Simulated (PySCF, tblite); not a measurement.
**C6H12FGeN: geometry, infrared bands and NMR shifts**

What infrared bands and NMR shifts should C6H12FGeN (`[H]/N=C1/CC[C@H](F)[CH2][GeH2][CH2]1`) show?

Computed with tblite 0.8.0 and PySCF 2.14.0, with density-fitted response routines of our own, on a single molecule in the gas phase. Atoms are numbered from 0 throughout.

## (1) Starting geometry

21 atoms, charge 0, multiplicity 1; geometry from: force field or distance geometry start.

Bonds of the start (Å): N0–C1 1.27, C1–C2 1.47, C2–C3 1.51, C3–C4 1.49, C4–F5 1.41, C4–C6 1.48, C6–Ge7 1.88, Ge7–C8 1.93, C8–C1 1.50, N0–H9 1.01, C2–H10 1.10, C2–H11 1.10, C3–H12 1.11, C3–H13 1.12, C4–H14 1.14, C6–H15 1.12, C6–H16 1.12, Ge7–H17 1.55, Ge7–H18 1.55, C8–H19 1.11, C8–H20 1.10.

## (2) Optimising the geometry with GFN2-xTB

Job settings and geometry (Å):

```
{"job": {"kind": "relax", "xc": "GFN2-xTB", "basis": "xTB"}, "charge": 0, "multiplicity": 1}
N     -2.230600    -1.372300     0.602300
C     -1.366500    -0.823800    -0.154800
C     -1.491900     0.602600    -0.499900
C     -0.636700     1.438500     0.425700
C      0.737000     1.628300    -0.116300
F      0.678800     1.897300    -1.498400
C      1.780200     0.653700     0.255400
Ge     1.404800    -1.190600     0.233000
C     -0.256600    -1.730300    -0.586800
H     -2.266300    -2.331900     0.924300
H     -2.552500     0.885000    -0.390400
H     -1.192200     0.713300    -1.550900
H     -1.127100     2.437100     0.487600
H     -0.635600     1.025500     1.467000
H      1.076000     2.629200     0.307000
H      2.650300     0.834800    -0.421000
H      2.169800     0.922900     1.272000
H      1.426200    -1.738200     1.685000
H      2.537100    -1.928600    -0.530000
H     -0.193100    -1.797100    -1.689600
H     -0.520100    -2.738700    -0.221800
```

Launch:

```bash
> OMP_NUM_THREADS=1 python probes_run.py task.json out
```

One launch serves the whole session: the jobs run in the order shown.

What it wrote:

```text
step      E/eV     max force
  0    -775.24302    3.480
  1    -775.65096    2.721
  2    -775.76503    2.094
  3    -775.84213    0.647
  4    -775.88120    0.445
  5    -775.90168    0.329
  6    -775.92116    0.314
  7    -775.93430    0.243
  8    -775.94480    0.207
  9    -775.95336    0.216
 10    -775.96244    0.233
 11    -775.97013    0.188
 12    -775.97554    0.133
 13    -775.97967    0.146
 14    -775.98342    0.135
 15    -775.98705    0.149
 16    -775.99034    0.133
 17    -775.99290    0.113
 18    -775.99488    0.083
 19    -775.99650    0.084
 20    -775.99796    0.099
 21    -775.99948    0.111
 22    -776.00114    0.111
 23    -776.00280    0.076
 24    -776.00429    0.106
 25    -776.00571    0.094
 26    -776.00741    0.113
 27    -776.00966    0.116
 28    -776.01226    0.119
 29    -776.01492    0.137
 30    -776.01790    0.126
 31    -776.02153    0.180
 32    -776.02597    0.200
 33    -776.03157    0.186
 34    -776.03807    0.205
 35    -776.04492    0.183
 36    -776.05144    0.191
 37    -776.05768    0.184
 38    -776.06449    0.206
 39    -776.06907    0.216
 40    -776.07270    0.212
 41    -776.07915    0.136
 42    -776.08328    0.115
 43    -776.08804    0.149
 44    -776.09192    0.139
 45    -776.09500    0.124
 46    -776.09711    0.104
 47    -776.09874    0.076
 48    -776.10030    0.103
 49    -776.10187    0.083
 50    -776.10328    0.089
 51    -776.10442    0.089
 52    -776.10555    0.083
 53    -776.10680    0.075
 54    -776.10819    0.083
 55    -776.10971    0.094
 56    -776.11125    0.090
 57    -776.11271    0.078
 58    -776.11404    0.077
 59    -776.11529    0.088
 60    -776.11651    0.083
 61    -776.11759    0.060
 62    -776.11833    0.048
 63    -776.11871    0.045
 64    -776.11891    0.034
 65    -776.11905    0.021
 66    -776.11916    0.019
 67    -776.11923    0.022
 68    -776.11930    0.023
 69    -776.11937    0.022
 70    -776.11946    0.021
 71    -776.11956    0.019
 72    -776.11967    0.023
 73    -776.11978    0.022
 74    -776.11988    0.021
 75    -776.12000    0.021
 76    -776.12013    0.023
 77    -776.12025    0.024
 78    -776.12038    0.024
 79    -776.12051    0.025
 80    -776.12067    0.027
 81    -776.12085    0.029
 82    -776.12107    0.035
 83    -776.12138    0.040
 84    -776.12185    0.048
 85    -776.12253    0.064
 86    -776.12346    0.083
 87    -776.12464    0.087
 88    -776.12613    0.080
 89    -776.12806    0.094
 90    -776.13043    0.130
 91    -776.13308    0.132
 92    -776.13225    0.279
 93    -776.13485    0.240
 94    -776.13888    0.098
 95    -776.14117    0.087
 96    -776.14521    0.168
 97    -776.14911    0.150
 98    -776.15425    0.204
 99    -776.15740    0.120
100    -776.15988    0.110
101    -776.15986    0.201
102    -776.16359    0.107
103    -776.16480    0.072
104    -776.16781    0.073
105    -776.17083    0.079
106    -776.17252    0.093
107    -776.17404    0.094
108    -776.17592    0.093
109    -776.17731    0.131
110    -776.17951    0.176
111    -776.18182    0.117
112    -776.18478    0.119
113    -776.18812    0.118
114    -776.19088    0.166
115    -776.19376    0.169
116    -776.19702    0.144
117    -776.20060    0.173
118    -776.20382    0.177
119    -776.20697    0.116
120    -776.20916    0.083
121    -776.21062    0.081
122    -776.21259    0.079
123    -776.21425    0.094
124    -776.21568    0.088
125    -776.21719    0.082
126    -776.21883    0.081
127    -776.22027    0.096
128    -776.22164    0.119
129    -776.22293    0.101
130    -776.22405    0.060
131    -776.22490    0.047
132    -776.22537    0.039
133    -776.22588    0.050
134    -776.22631    0.044
135    -776.22668    0.041
136    -776.22695    0.043
137    -776.22721    0.034
138    -776.22751    0.043
139    -776.22779    0.027
140    -776.22793    0.024
141    -776.22802    0.020
142    -776.22810    0.020
143    -776.22819    0.017
144    -776.22829    0.020
145    -776.22836    0.018
146    -776.22843    0.017
147    -776.22851    0.022
148    -776.22863    0.026
149    -776.22879    0.035
150    -776.22897    0.036
151    -776.22915    0.034
152    -776.22933    0.031
153    -776.22956    0.034
154    -776.22988    0.053
155    -776.23027    0.065
156    -776.23056    0.084
157    -776.23103    0.064
158    -776.23131    0.029
159    -776.23149    0.026
160    -776.23161    0.038
161    -776.23173    0.039
162    -776.23185    0.030
163    -776.23197    0.022
164    -776.23207    0.022
165    -776.23215    0.023
166    -776.23220    0.014
167    -776.23225    0.013
168    -776.23229    0.014
169    -776.23232    0.013
170    -776.23235    0.012
171    -776.23238    0.011
172    -776.23239    0.006
```

Along the way: (not every step is listed)

| step | energy from step 0 (eV) | largest force (eV/Å) |
| --- | --- | --- |
| 0 | 0.0000 | 3.4803 |
| 1 | -0.4079 | 2.7211 |
| 2 | -0.5220 | 2.0940 |
| 3 | -0.5991 | 0.6469 |
| 4 | -0.6382 | 0.4450 |
| 5 | -0.6587 | 0.3288 |
| 6 | -0.6781 | 0.3141 |
| 7 | -0.6913 | 0.2432 |
| 8 | -0.7018 | 0.2069 |
| 23 | -0.7598 | 0.0762 |
| 38 | -0.8215 | 0.2063 |
| 53 | -0.8638 | 0.0751 |
| 68 | -0.8763 | 0.0228 |
| 83 | -0.8784 | 0.0397 |
| 98 | -0.9112 | 0.2043 |
| 113 | -0.9451 | 0.1177 |
| 128 | -0.9786 | 0.1187 |
| 143 | -0.9852 | 0.0173 |
| 158 | -0.9883 | 0.0289 |
| 167 | -0.9892 | 0.0127 |
| 168 | -0.9893 | 0.0139 |
| 169 | -0.9893 | 0.0131 |
| 170 | -0.9893 | 0.0122 |
| 171 | -0.9894 | 0.0112 |
| 172 | -0.9894 | 0.0064 |

Distances of close pairs at the start and the end, largest changes first:

```csv
bond,before (Å),after (Å),change (Å)
C6–Ge7,1.882,1.984,+0.102
Ge7–C8,1.930,2.002,+0.073
Ge7–H18,1.552,1.499,-0.053
C4–C6,1.475,1.520,+0.044
Ge7–H17,1.552,1.510,-0.042
C4–H14,1.138,1.099,-0.039
C3–C4,1.489,1.526,+0.037
C1–C2,1.473,1.505,+0.032
```

The next job starts from the end point, and lists it.

## (3) Infrared spectrum with GFN2-xTB

Job settings and geometry (Å):

```
{"job": {"kind": "ir", "xc": "GFN2-xTB", "basis": "xTB"}, "charge": 0, "multiplicity": 1}
N     -1.848111    -0.856239     1.247437
C     -1.273990    -0.799875     0.126943
C     -1.361325     0.486359    -0.650124
C     -0.701709     1.653350     0.089976
C      0.823243     1.605569     0.080441
F      1.254191     1.572007    -1.246757
C      1.452701     0.416529     0.787093
Ge     1.453702    -1.202695    -0.359681
C     -0.431391    -1.865107    -0.489761
H     -1.744224    -1.742209     1.738921
H     -2.416061     0.728886    -0.790685
H     -0.894551     0.368327    -1.629906
H     -1.006645     2.585868    -0.390322
H     -1.046935     1.665050     1.123817
H      1.212763     2.550351     0.484737
H      2.483470     0.661094     1.047553
H      0.917162     0.220784     1.715253
H      2.302276    -2.253308     0.316745
H      2.056306    -0.949884    -1.708269
H     -0.701223    -2.015757    -1.534225
H     -0.538572    -2.812156     0.040342
```

What it wrote:

```text
mode    cm-1     km/mol
  1      42.2      3.58
  2      90.4      3.59
  3     136.0      3.69
  4     177.1      7.89
  5     196.1      1.86
  6     258.9      0.35
  7     351.4      7.56
  8     372.8      6.13
  9     399.7     18.80
 10     439.5     13.82
 11     472.8      5.27
 12     505.8     14.22
 13     555.5     10.99
 14     572.9      5.12
 15     643.8     94.53
 16     655.7     26.52
 17     700.0     68.45
 18     773.1     90.75
 19     785.8     24.89
 20     820.1     66.17
 21     840.2    193.67
 22     851.3     94.32
 23     873.3      7.56
 24     921.5     12.74
 25     939.7     65.17
 26    1014.2     14.89
 27    1043.0     49.63
 28    1053.1      3.87
 29    1095.7     20.19
 30    1102.8     10.04
 31    1137.2     68.01
 32    1163.0      7.00
 33    1180.0      4.05
 34    1195.5     17.17
 35    1237.6     11.92
 36    1284.2     40.97
 37    1294.3     56.40
 38    1310.8     11.55
 39    1340.9      1.30
 40    1349.4     62.58
 41    1441.8      2.96
 42    1443.1      1.36
 43    1456.2      5.55
 44    1461.9      7.04
 45    1719.9    200.24
 46    1934.0    336.83
 47    2032.7    406.46
 48    2888.4     58.33
 49    2968.8     33.82
 50    2971.1     27.43
 51    2974.9      4.99
 52    2977.6     33.15
 53    2981.2     30.30
 54    2988.6     25.54
 55    2991.9     24.41
 56    3011.1     25.08
 57    3327.7     29.73
```

The strongest bands and the atoms that carry them (share of the mass-weighted mode):

```csv
cm⁻¹,km/mol,atoms
644,94.5,"H17 44 %, H18 20 %"
700,68.5,"C6 27 %, H17 20 %, F5 15 %, C4 10 %"
773,90.8,"C6 29 %, H16 24 %, H15 17 %, H18 13 %"
840,193.7,"H18 42 %, H17 37 %"
851,94.3,H9 49 %
1720,200.2,"C1 62 %, N0 35 %"
1934,336.8,"H17 86 %, H18 13 %"
2033,406.5,"H18 86 %, H17 12 %"
```

## (4) Shielding tensors: PBE0/pcSseg-1

Settings changed since step 3:

```diff
@@ -1,2 +1,2 @@
-{"job": {"kind": "ir", "xc": "GFN2-xTB", "basis": "xTB"}, "charge": 0, "multiplicity": 1}
+{"job": {"kind": "nmr", "xc": "PBE0", "basis": "pcSseg-1"}, "charge": 0, "multiplicity": 1}
 N     -1.848111    -0.856239     1.247437
```

Method: GIAO PBE0/pcSseg-1 NMR shielding, non-relativistic, gas phase.

What it wrote:

```text
coarse grid: 78584 points
cycle   1  E = -2466.3582659548  dE =  4.239e-01  |g| = 1.057e+00  |ddm| = 4.200e+00
cycle   2  E = -2466.2653299379  dE =  9.294e-02  |g| = 1.249e+00  |ddm| = 1.598e+00
cycle   3  E = -2466.4760787303  dE = -2.107e-01  |g| = 2.071e-01  |ddm| = 1.077e+00
cycle   4  E = -2466.4832742356  dE = -7.196e-03  |g| = 9.498e-02  |ddm| = 2.267e-01
cycle   5  E = -2466.4850733383  dE = -1.799e-03  |g| = 1.536e-02  |ddm| = 8.573e-02
cycle   6  E = -2466.4851088687  dE = -3.553e-05  |g| = 5.446e-03  |ddm| = 1.422e-02
cycle   7  E = -2466.4851135932  dE = -4.724e-06  |g| = 8.464e-04  |ddm| = 4.862e-03
final grid: 167352 points
cycle   8  E = -2466.4851202761  dE = -3.672e-08  |g| = 1.133e-03  |ddm| = 3.304e-03
cycle   9  E = -2466.4851200045  dE =  2.716e-07  |g| = 1.665e-03  |ddm| = 2.501e-03
cycle  10  E = -2466.4851205564  dE = -5.519e-07  |g| = 1.072e-04  |ddm| = 1.383e-03
cycle  11  E = -2466.4851205587  dE = -2.377e-09  |g| = 2.870e-05  |ddm| = 1.273e-04
cycle  12  E = -2466.4851205589  dE = -1.378e-10  |g| = 7.480e-06  |ddm| = 2.939e-05
converged SCF energy = -2466.4851205589

GIAO shielding tensors (ppm)
atom      isotropic    diamagn.    paramagn.     s11        s22        s33       span
  0 N      -66.691     320.872    -387.563   -366.794    -40.774    207.496    574.290
  1 C        1.309     253.493    -252.184   -113.648    -15.753    133.328    246.977
  2 C      152.439     249.395     -96.956    137.706    141.937    177.675     39.969
  3 C      147.449     247.960    -100.511    135.540    148.922    157.885     22.345
  4 C       94.371     242.212    -147.841     59.798     79.099    144.215     84.417
  5 F      363.912     478.247    -114.335    323.496    339.739    428.501    105.005
  6 C      164.514     252.533     -88.019    144.572    161.963    187.006     42.433
  7 Ge    1511.116    2754.190   -1243.074   1439.768   1496.779   1596.800    157.032
  8 C      153.183     252.718     -99.535    128.663    139.950    190.936     62.274
  9 H       21.710      33.077     -11.368     13.148     24.376     27.605     14.457
 10 H       29.335      29.651      -0.316     24.820     26.993     36.194     11.374
 11 H       29.276      31.784      -2.508     27.400     29.230     31.198      3.798
 12 H       29.594      29.517       0.077     24.739     27.736     36.305     11.565
 13 H       29.667      30.660      -0.993     26.223     27.499     35.278      9.055
 14 H       26.398      28.956      -2.558     23.979     24.215     30.999      7.021
 15 H       29.900      30.133      -0.233     24.161     27.878     37.660     13.499
 16 H       30.591      31.835      -1.244     26.891     28.439     36.443      9.552
 17 H       27.891      29.248      -1.357     20.989     22.348     40.336     19.347
 18 H       27.341      29.192      -1.851     20.720     22.692     38.611     17.891
 19 H       29.199      30.412      -1.214     26.205     26.494     34.896      8.691
 20 H       29.911      31.680      -1.769     25.339     27.933     36.462     11.123
```

Run time: 93 s. Hardware: 1 thread of Arm Neoverse V1, shared host; peak memory 1 GiB.

Shifts follow as δ = σ(reference) − σ, with reference shieldings (ppm) from runs at the same level and on the same kind of geometry: ¹H TMS 31.72, ¹³C TMS 186.9, ¹⁹F CFCl3 170.9, ¹⁵N NH3 267.7, ⁷³Ge GeMe4 1331. The references are single molecules in the gas phase, so shifts against H2O, NH3, PH3, H3PO4 or CFCl3 are not on the usual liquid scales and can be off by tens of ppm.

```
atoms                                                  environment  σ (ppm)  δ (ppm)
   C1                                                   C=N carbon      1.3    185.6
   C4                                           sp3 CH bonded to F     94.4     92.6
   C3                                            sp3 CH2 in a ring    147.4     39.5
   C2                                            sp3 CH2 in a ring    152.4     34.5
   C8                                         sp3 CH2 bonded to Ge    153.2     33.7
   C6                                         sp3 CH2 bonded to Ge    164.5     22.4
   H9                                hydrogen on an imine nitrogen    21.71    10.01
  H14                            hydrogen on an sp3 CH bonded to F    26.40     5.32
  H18  hydrogen on a germanium bonded to 2 C, in a 7-membered ring    27.34     4.38
  H17  hydrogen on a germanium bonded to 2 C, in a 7-membered ring    27.89     3.83
  H19                          hydrogen on an sp3 CH2 bonded to Ge    29.20     2.52
  H11                             hydrogen on an sp3 CH2 in a ring    29.28     2.44
  H10                             hydrogen on an sp3 CH2 in a ring    29.34     2.38
  H12                             hydrogen on an sp3 CH2 in a ring    29.59     2.12
  H13                             hydrogen on an sp3 CH2 in a ring    29.67     2.05
  H15                          hydrogen on an sp3 CH2 bonded to Ge    29.90     1.82
  H20                          hydrogen on an sp3 CH2 bonded to Ge    29.91     1.81
  H16                          hydrogen on an sp3 CH2 bonded to Ge    30.59     1.13
   N0                                               imine nitrogen    -66.7    334.4
   F5                                    fluorine on an sp3 carbon    363.9   -193.0
  Ge7           germanium bonded to 2 C, 2 H, in a 7-membered ring     1511     -180
```

The run also stored atomic charges by several schemes (e):

```csv
atoms,Mulliken,IAO,Hirshfeld,ESP fit
N0,-0.33,-0.48,-0.25,-0.76
C1,-0.10,0.19,0.09,0.50
C2,-0.14,-0.29,-0.08,-0.26
C3,-0.21,-0.27,-0.08,-0.15
C4,0.17,0.18,0.06,0.35
F5,-0.34,-0.34,-0.11,-0.27
C6,-0.48,-0.52,-0.16,-0.49
Ge7,0.40,0.63,0.34,0.53
C8,-0.36,-0.53,-0.15,-0.51
```

Mayer bond orders: N0–C1 2.05, C1–C2 0.96, C2–C3 1.04, C3–C4 1.02, C4–F5 0.84, C4–C6 1.01, C6–Ge7 0.92, Ge7–C8 0.90, C8–C1 1.00.

Ring of atoms C1, C2, C3, C4, C6, Ge7, C8: NICS(0) -3.4, NICS(1) -2.8, NICS(1)zz 4.2 ppm (means of both faces).

## (5) What came out

```
                                 quantity                                                                        value
strongest single infrared mode (GFN2-xTB)                                                        2033 cm⁻¹, 406 km/mol
             zero-point energy (GFN2-xTB)                                                               104.0 kcal/mol
   ¹³C shifts against TMS (PBE0/pcSseg-1)                                      185.6, 92.6, 39.5, 34.5, 33.7, 22.4 ppm
    ¹H shifts against TMS (PBE0/pcSseg-1)  10.01, 5.32, 4.38, 3.83, 2.52, 2.44, 2.38, 2.12, 2.05, 1.82, 1.81, 1.13 ppm
   ¹⁵N shifts against NH3 (PBE0/pcSseg-1)                                                                    334.4 ppm
 ¹⁹F shifts against CFCl3 (PBE0/pcSseg-1)                                                                   -193.0 ppm
⁷³Ge shifts against GeMe4 (PBE0/pcSseg-1)                                                                     -180 ppm
```

In words: The optimisation took 172 steps and gained 0.989 eV; among the close pairs (by a distance rule), C6–Ge7 changed most, from 1.882 to 1.984 Å. All 57 modes are real, so the xTB geometry is a minimum. The strongest single mode, at 2033 cm⁻¹, moves mainly H18. Unscaled tight-binding wavenumbers are off by several per cent, some by more. Its intensities can rank the bands wrongly. At PBE0/pcSseg-1: The largest span, 574 ppm, is at N0, where the paramagnetic term is -388 ppm. Spin-orbit coupling is left out, which matters for shieldings and couplings at and beside the heavy atoms.
